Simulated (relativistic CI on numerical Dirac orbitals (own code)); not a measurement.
# Fl: one ion under different settings

How much do the settings matter for Fl? One ion, several inputs.

Program: relativistic CI on numerical Dirac orbitals (own code) version 3. Level of theory: Dirac-Coulomb-Breit CI, KLI orbitals optimised for each configuration, model QED (radiative potential, 1s self-energy scaled to tabulated hydrogen-like ionisation energies), numerical settings as typed. These are calculated values, not measurements, unless marked.

**1. The atom as given**

- ion: Fl (Fl I)
- nuclear charge: 114
- electrons: 114
- isotope: A = 290

**2. The usual input**

Settings of the run:

```ini
atom Fl  Z=114  charge=0  electrons=114
nucleus A=290  rms_radius_fm=6.1036
hamiltonian dirac-coulomb  breit=on  qed=on  c_scale=1
orbitals kli  potential=per-configuration
slater_scale 1
correlation none
mixing on
grid step=0.0125 r_max=393.8
scf mixing=0.4 start=green max_iterations=150 tolerance=2e-08 node_fill=0.05
configurations
  [Rn] 5f14 6d10 7s2 7p2
  [Rn] 5f14 6d10 7s2 7p 7d
  [Rn] 5f14 6d10 7s2 7p 8s
end
```

Command:

```
$ python run_levels.py task.json out
```

task.json lists these runs, among others, and the program works through them in turn.

The program writes no log. Results of the run, from its result record (rounded, main fields):

```text
status: converged
levels [i, E_cm, J2, conf, term, w_term, w_jj]:
  - [0, 0, 0, "7p2", "3P", 0.7499, 0.9916]
  - [1, 26659.072, 2, "7p2", "3P", 1, 1]
  - [2, 30339.752, 4, "7p2", "1D", 0.5928, 0.9942]
  - [3, 41008.919, 0, "7p 8s", "3P*", 1, 1]
  - [4, 41472.118, 2, "7p 8s", "3P*", 0.6904, 0.9973]
  - [5, 51993.466, 4, "7p 7d", "3F*", 0.7408, 0.9998]
  - [6, 52416.798, 4, "7p 7d", "3P*", 0.465, 0.9996]
  - [7, 52508.257, 6, "7p 7d", "3F*", 0.46, 0.9995]
  - [8, 52705.331, 2, "7p 7d", "3D*", 0.5161, 0.9962]
  - [9, 66578.77, 4, "7p2", "3P", 0.5928, 0.9942]
  - [10, 75424.585, 0, "7p2", "1S", 0.7499, 0.9916]
  - [11, 81125.565, 4, "7p 8s", "3P*", 0.9992, 0.9992]
  - [12, 84315.621, 2, "7p 8s", "1P*", 0.6314, 0.9198]
  - [13, 93845.91, 4, "7p 7d", "1D*", 0.595, 0.6083]
  - "... 7 more rows left out ..."
total_energy [Ha]: -49569.553934
n_levels_all: 21
overlap: 3.26406e-11
scf_iterations: [13, 13, 14]
orbital_energies [Ha]: {"1s": -7375.48, "2s": -1511.29, "2p1/2": -1476.03, "2p3/2": -1035.72, "3s": -406.68, "3p1/2": -388.642, "3p3/2": -281.927, "3d3/2": -252.986, "3d5/2": -235.191, "4s": -117.361, "4p1/2": -108.354, "4p3/2": -77.7387, "4d3/2": -63.6265, "4d5/2": -58.7754, "4f5/2": -40.3173, "4f7/2": -38.8833, "5s": -30.9426, "5p1/2": -26.8596, "5p3/2": -18.0609, "5d3/2": -12.0827, "5d5/2": -10.8547, "5f5/2": -3.77105, "5f7/2": -3.50438, "6s": -5.9618, "6p1/2": -4.4515, "6p3/2": -2.53897, "6d3/2": -0.803878, "6d5/2": -0.647379, "7s": -0.647684, "7p1/2": -0.331934, "7p3/2": -0.183053}
configurations [conf, odd, states, E_av_Ha, breit_Ha, qed_Ha]:
  - ["7p2", 0, 15, -49715.77883, 85.68, 60.74]
  - ["7p 7d", 1, 60, -49715.60421, 85.68, 60.74]
  - ["7p 8s", 1, 12, -49715.65874, 85.68, 60.74]
scf_steps of the first configuration [iteration, E_Ha, residual, outer_eigenvalue_Ha]:
  - [1, -49680.27491, 2.94, -0.2842]
  - [2, -49709.66761, 1.41, -0.165]
  - [3, -49714.54979, 0.619, -0.1728]
  - [4, -49715.75472, 0.0588, -0.1872]
  - [5, -49715.77166, 0.027, -0.1798]
  - [6, -49715.77427, 0.0169, -0.1809]
  - [7, -49715.77934, 0.00371, -0.1836]
  - [8, -49715.7787, 0.000658, -0.183]
  - [9, -49715.77881, 0.000125, -0.183]
  - [10, -49715.77884, 3.48e-06, -0.183]
  - [11, -49715.77883, 4.9e-07, -0.183]
  - [12, -49715.77883, 6.19e-08, -0.183]
  - [13, -49715.77883, 4.78e-09, -0.183]
```


**3. Node fill 0**

Changes to the settings of step 2:

```diff
@@ -8,3 +8,3 @@
 grid step=0.0125 r_max=393.8
-scf mixing=0.4 start=green max_iterations=150 tolerance=2e-08 node_fill=0.05
+scf mixing=0.4 start=green max_iterations=150 tolerance=2e-08 node_fill=0
 configurations
```

Main fields:

```text
status: converged
levels [i, E_cm, J2, conf, term, w_term]:
  - [0, 0, 0, "7p2", "3P", 0.7515]
  - [1, 26063.477, 2, "7p2", "3P", 1]
  - [2, 29759.115, 4, "7p2", "1D", 0.5911]
  - [3, 40633.48, 0, "7p 8s", "3P*", 1]
  - [4, 41096.495, 2, "7p 8s", "3P*", 0.6907]
  - [5, 51589.343, 4, "7p 7d", "3F*", 0.7406]
  - [6, 52006.954, 4, "7p 7d", "3P*", 0.4647]
  - [7, 52099.605, 6, "7p 7d", "3F*", 0.4604]
  - "... 13 more rows left out ..."
total_energy [Ha]: -49569.517472
n_levels_all: 21
overlap: 3.33585e-11
scf_iterations: [13, 13, 14]
orbital_energies [Ha]: {"1s": -7376.39, "2s": -1511.86, "2p1/2": -1476.65, "2p3/2": -1036.24, "3s": -406.963, "3p1/2": -388.946, "3p3/2": -282.185, "3d3/2": -253.269, "3d5/2": -235.457, "4s": -117.495, "4p1/2": -108.497, "4p3/2": -77.8592, "4d3/2": -63.752, "4d5/2": -58.8941, "4f5/2": -40.4374, "4f7/2": -39.0001, "5s": -30.9913, "5p1/2": -26.91, "5p3/2": -18.0931, "5d3/2": -12.1145, "5d5/2": -10.8838, "5f5/2": -3.79547, "5f7/2": -3.52775, "6s": -5.98022, "6p1/2": -4.46887, "6p3/2": -2.54933, "6d3/2": -0.811244, "6d5/2": -0.653798, "7s": -0.652135, "7p1/2": -0.335213, "7p3/2": -0.184652}
configurations [conf, odd, states, E_av_Ha, breit_Ha, qed_Ha]:
  - ["7p2", 0, 15, -49715.78286, 85.71, 60.75]
  - ["7p 7d", 1, 60, -49715.60818, 85.71, 60.75]
  - ["7p 8s", 1, 12, -49715.66274, 85.71, 60.75]
scf_steps of the first configuration [iteration, E_Ha, residual, outer_eigenvalue_Ha]:
  - [1, -49680.27491, 2.91, -0.2842]
  - [2, -49709.55122, 1.4, -0.1662]
  - [3, -49714.5203, 0.614, -0.174]
  - [4, -49715.76182, 0.0573, -0.1888]
  - [5, -49715.7786, 0.0272, -0.1814]
  - [6, -49715.78035, 0.0163, -0.1826]
  - [7, -49715.78295, 0.00357, -0.1852]
  - [8, -49715.78281, 0.00068, -0.1846]
  - [9, -49715.78285, 0.000121, -0.1846]
  - [10, -49715.78286, 3.32e-06, -0.1847]
  - [11, -49715.78286, 5.51e-07, -0.1847]
  - [12, -49715.78286, 5.18e-08, -0.1847]
  - [13, -49715.78286, 4.61e-09, -0.1847]
```

Run time: 0.64 s. Hardware: 1 thread of Intel Xeon Platinum 8488C, shared host.

**4. Iteration limit 30, grid step 0.04, tolerance 1e-10**

Changes to the settings of step 3:

```diff
@@ -7,4 +7,4 @@
 mixing on
-grid step=0.0125 r_max=393.8
-scf mixing=0.4 start=green max_iterations=150 tolerance=2e-08 node_fill=0
+grid step=0.04 r_max=393.8
+scf mixing=0.4 start=green max_iterations=30 tolerance=1e-10 node_fill=0.05
 configurations
```

Main fields:

```text
status: converged
levels [i, E_cm, J2, conf, term, w_term]:
  - [0, 0, 0, "7p2", "3P", 0.7499]
  - [1, 26658.961, 2, "7p2", "3P", 1]
  - [2, 30339.642, 4, "7p2", "1D", 0.5928]
  - [3, 41008.789, 0, "7p 8s", "3P*", 1]
  - [4, 41471.987, 2, "7p 8s", "3P*", 0.6904]
  - [5, 51993.322, 4, "7p 7d", "3F*", 0.7408]
  - [6, 52416.653, 4, "7p 7d", "3P*", 0.465]
  - [7, 52508.112, 6, "7p 7d", "3F*", 0.46]
  - "... 13 more rows left out ..."
total_energy [Ha]: -49569.55251
n_levels_all: 21
overlap: 9.83629e-08
scf_iterations: [16, 17, 19]
orbital_energies [Ha]: {"1s": -7375.48, "2s": -1511.29, "2p1/2": -1476.03, "2p3/2": -1035.72, "3s": -406.68, "3p1/2": -388.642, "3p3/2": -281.927, "3d3/2": -252.986, "3d5/2": -235.191, "4s": -117.361, "4p1/2": -108.354, "4p3/2": -77.7387, "4d3/2": -63.6265, "4d5/2": -58.7753, "4f5/2": -40.3173, "4f7/2": -38.8833, "5s": -30.9426, "5p1/2": -26.8596, "5p3/2": -18.0609, "5d3/2": -12.0827, "5d5/2": -10.8547, "5f5/2": -3.77106, "5f7/2": -3.50438, "6s": -5.96179, "6p1/2": -4.45149, "6p3/2": -2.53897, "6d3/2": -0.803877, "6d5/2": -0.64738, "7s": -0.647683, "7p1/2": -0.331933, "7p3/2": -0.183053}
configurations [conf, odd, states, E_av_Ha, breit_Ha, qed_Ha]:
  - ["7p2", 0, 15, -49715.77652, 85.68, 60.74]
  - ["7p 7d", 1, 60, -49715.6019, 85.68, 60.74]
  - ["7p 8s", 1, 12, -49715.65642, 85.68, 60.74]
scf_steps of the first configuration [iteration, E_Ha, residual, outer_eigenvalue_Ha]:
  - [1, -49680.27268, 2.94, -0.2842]
  - [2, -49709.6653, 1.41, -0.165]
  - [3, -49714.5475, 0.619, -0.1728]
  - [4, -49715.75241, 0.0588, -0.1872]
  - [5, -49715.76935, 0.027, -0.1798]
  - [6, -49715.77196, 0.0169, -0.1809]
  - [7, -49715.77703, 0.00371, -0.1836]
  - [8, -49715.77638, 0.000658, -0.183]
  - [9, -49715.7765, 0.000125, -0.183]
  - [10, -49715.77652, 3.48e-06, -0.183]
  - [11, -49715.77652, 4.9e-07, -0.183]
  - [12, -49715.77652, 6.19e-08, -0.183]
  - [13, -49715.77652, 4.78e-09, -0.183]
  - [14, -49715.77652, 1.19e-09, -0.183]
  - [15, -49715.77652, 1.66e-10, -0.183]
  - [16, -49715.77652, 5.39e-11, -0.183]
```

It took 0.3 s on 1 thread of Intel Xeon Platinum 8488C, shared host.

**5. Iteration limit 30**

Changes to the settings of step 4:

```diff
@@ -7,4 +7,4 @@
 mixing on
-grid step=0.04 r_max=393.8
-scf mixing=0.4 start=green max_iterations=30 tolerance=1e-10 node_fill=0.05
+grid step=0.0125 r_max=393.8
+scf mixing=0.4 start=green max_iterations=30 tolerance=2e-08 node_fill=0.05
 configurations
```

Main fields:

```text
status: converged
levels [i, E_cm, J2, conf, term, w_term]:
  - [0, 0, 0, "7p2", "3P", 0.7499]
  - [1, 26659.072, 2, "7p2", "3P", 1]
  - [2, 30339.752, 4, "7p2", "1D", 0.5928]
  - [3, 41008.919, 0, "7p 8s", "3P*", 1]
  - [4, 41472.118, 2, "7p 8s", "3P*", 0.6904]
  - [5, 51993.466, 4, "7p 7d", "3F*", 0.7408]
  - [6, 52416.798, 4, "7p 7d", "3P*", 0.465]
  - [7, 52508.257, 6, "7p 7d", "3F*", 0.46]
  - "... 13 more rows left out ..."
total_energy [Ha]: -49569.553934
n_levels_all: 21
overlap: 3.26406e-11
scf_iterations: [13, 13, 14]
orbital_energies [Ha]: {"1s": -7375.48, "2s": -1511.29, "2p1/2": -1476.03, "2p3/2": -1035.72, "3s": -406.68, "3p1/2": -388.642, "3p3/2": -281.927, "3d3/2": -252.986, "3d5/2": -235.191, "4s": -117.361, "4p1/2": -108.354, "4p3/2": -77.7387, "4d3/2": -63.6265, "4d5/2": -58.7754, "4f5/2": -40.3173, "4f7/2": -38.8833, "5s": -30.9426, "5p1/2": -26.8596, "5p3/2": -18.0609, "5d3/2": -12.0827, "5d5/2": -10.8547, "5f5/2": -3.77105, "5f7/2": -3.50438, "6s": -5.9618, "6p1/2": -4.4515, "6p3/2": -2.53897, "6d3/2": -0.803878, "6d5/2": -0.647379, "7s": -0.647684, "7p1/2": -0.331934, "7p3/2": -0.183053}
configurations [conf, odd, states, E_av_Ha, breit_Ha, qed_Ha]:
  - ["7p2", 0, 15, -49715.77883, 85.68, 60.74]
  - ["7p 7d", 1, 60, -49715.60421, 85.68, 60.74]
  - ["7p 8s", 1, 12, -49715.65874, 85.68, 60.74]
scf_steps of the first configuration [iteration, E_Ha, residual, outer_eigenvalue_Ha]:
  - [1, -49680.27491, 2.94, -0.2842]
  - [2, -49709.66761, 1.41, -0.165]
  - [3, -49714.54979, 0.619, -0.1728]
  - [4, -49715.75472, 0.0588, -0.1872]
  - [5, -49715.77166, 0.027, -0.1798]
  - [6, -49715.77427, 0.0169, -0.1809]
  - [7, -49715.77934, 0.00371, -0.1836]
  - [8, -49715.7787, 0.000658, -0.183]
  - [9, -49715.77881, 0.000125, -0.183]
  - [10, -49715.77884, 3.48e-06, -0.183]
  - [11, -49715.77883, 4.9e-07, -0.183]
  - [12, -49715.77883, 6.19e-08, -0.183]
  - [13, -49715.77883, 4.78e-09, -0.183]
```

Run time: 0.66 s. Hardware: 1 thread of Intel Xeon Platinum 8488C, shared host.

(Part 1 of 2 ends here.)
